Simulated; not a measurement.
A first try at a polarisability from point charges of Br₂H₂OSn, SMILES [OH][SnH]([Br])[Br], using the program through its Python package.

Contents of `br2h2osn.xyz`:
```text
6

O     0.45310    0.98230   -1.22770
Sn    0.08300   -0.19730    0.28630
Br    1.81040   -1.99870    0.28330
Br   -2.11960   -1.23010    0.05840
H    -0.35360    1.65390   -1.22900
H     0.16870    0.72580    1.78260
```

The script, `run_field.py`:
```python
"""Response of Br2H2OSn to a pair of distant point charges."""

from dataclasses import dataclass

import dft as az
import numpy as np


@dataclass(frozen=True)
class RunConfig:
    basis_set: str = "def2-SVPD"
    xc: str = "PBE0"
    vdw: str = "d4"
    filling: str = "fermi_dirac"
    sigma: float = 0.1


cfg = RunConfig()

geometry = az.Crystal.molecule_from_extxyz("br2h2osn.xyz")

job = (
    geometry.calculation()
    .basis(gaussian=cfg.basis_set)
    .functional(cfg.xc, dispersion=cfg.vdw)
    .occupations(cfg.filling, width=cfg.sigma)
    .forces()
)
# charges +q and -q at -R and +R make a nearly even field 2 k q / R^2 at the centre
centre = np.mean([site.position_ang for site in geometry.cartesian_sites], axis=0)
field = 2 * 14.399645 * 3.0 / 30.0 ** 2


def dipole(axis, sign):
    arm = 30.0 * np.eye(3)[axis]
    pair = [{"charge": sign * 3.0, "position_ang": (centre - arm).tolist()}, {"charge": -sign * 3.0, "position_ang": (centre + arm).tolist()}]
    deck = job.input().set(az.key.basis.gaussian.point_charges, pair)
    return np.array(az.Session.from_dict(deck).plan().execute().report["charge_distribution"]["dipole_moment_e_ang"])


print(f"field {field:.4f} V/A")
alpha = np.array([(dipole(axis, 1) - dipole(axis, -1)) / (2 * field) * 14.399645 for axis in range(3)])
print("polarisability tensor (A^3)")
print(np.array2string(alpha, precision=3, suppress_small=True))
print(f"mean {np.trace(alpha) / 3:.3f} A^3 = {np.trace(alpha) / 3 / 0.14818471:.2f} bohr^3")
```

```console
$ python run_field.py
field 0.0960 V/A
Traceback (most recent call last):
  File "run_field.py", line 42, in <module>
    alpha = np.array([(dipole(axis, 1) - dipole(axis, -1)) / (2 * field) * 14.399645 for axis in range(3)])
                       ~~~~~~^^^^^^^^^
  File "run_field.py", line 38, in dipole
    return np.array(az.Session.from_dict(deck).plan().execute().report["charge_distribution"]["dipole_moment_e_ang"])
                    ~~~~~~~~~~~~~~~~~~~~^^^^^^
dft.RefusalError: invalid value for `basis.gaussian`: such a run doesn't read scf.occupations; remove what it names
```

Why does it end like this?

The fault: in this program a Gaussian-basis run takes no smearing. The change:

`run_field.py`:
```python
"""Response of Br2H2OSn to a pair of distant point charges."""

from dataclasses import dataclass

import dft as az
import numpy as np


@dataclass(frozen=True)
class RunConfig:
    basis_set: str = "def2-SVPD"
    xc: str = "PBE0"
    vdw: str = "d4"


cfg = RunConfig()

geometry = az.Crystal.molecule_from_extxyz("br2h2osn.xyz")

job = (
    geometry.calculation()
    .basis(gaussian=cfg.basis_set)
    .functional(cfg.xc, dispersion=cfg.vdw)
    .forces()
)
# charges +q and -q at -R and +R make a nearly even field 2 k q / R^2 at the centre
centre = np.mean([site.position_ang for site in geometry.cartesian_sites], axis=0)
field = 2 * 14.399645 * 3.0 / 30.0 ** 2


def dipole(axis, sign):
    arm = 30.0 * np.eye(3)[axis]
    pair = [{"charge": sign * 3.0, "position_ang": (centre - arm).tolist()}, {"charge": -sign * 3.0, "position_ang": (centre + arm).tolist()}]
    deck = job.input().set(az.key.basis.gaussian.point_charges, pair)
    return np.array(az.Session.from_dict(deck).plan().execute().report["charge_distribution"]["dipole_moment_e_ang"])


print(f"field {field:.4f} V/A")
alpha = np.array([(dipole(axis, 1) - dipole(axis, -1)) / (2 * field) * 14.399645 for axis in range(3)])
print("polarisability tensor (A^3)")
print(np.array2string(alpha, precision=3, suppress_small=True))
print(f"mean {np.trace(alpha) / 3:.3f} A^3 = {np.trace(alpha) / 3 / 0.14818471:.2f} bohr^3")
```

After the fix:

Output of `python run_field.py`:
```text
field 0.0960 V/A
polarisability tensor (A^3)
[[15.434 -0.637  0.261]
 [-0.656 13.124 -0.121]
 [ 0.255 -0.109 10.967]]
mean 13.175 A^3 = 88.91 bohr^3
```

What to keep in mind:
- The geometry is a force-field or estimated start, not a minimum of this method, and the basis set is short of its limit. The field of two point charges is only nearly even.
- def2 sets replace the cores of elements past krypton by effective core potentials.
- Wall time of the script: 86 s on 1 thread of Arm Neoverse V1, on a shared host, peak memory 0.54 GiB.

(Lines on the test bed's own set-up are left out of the output.)
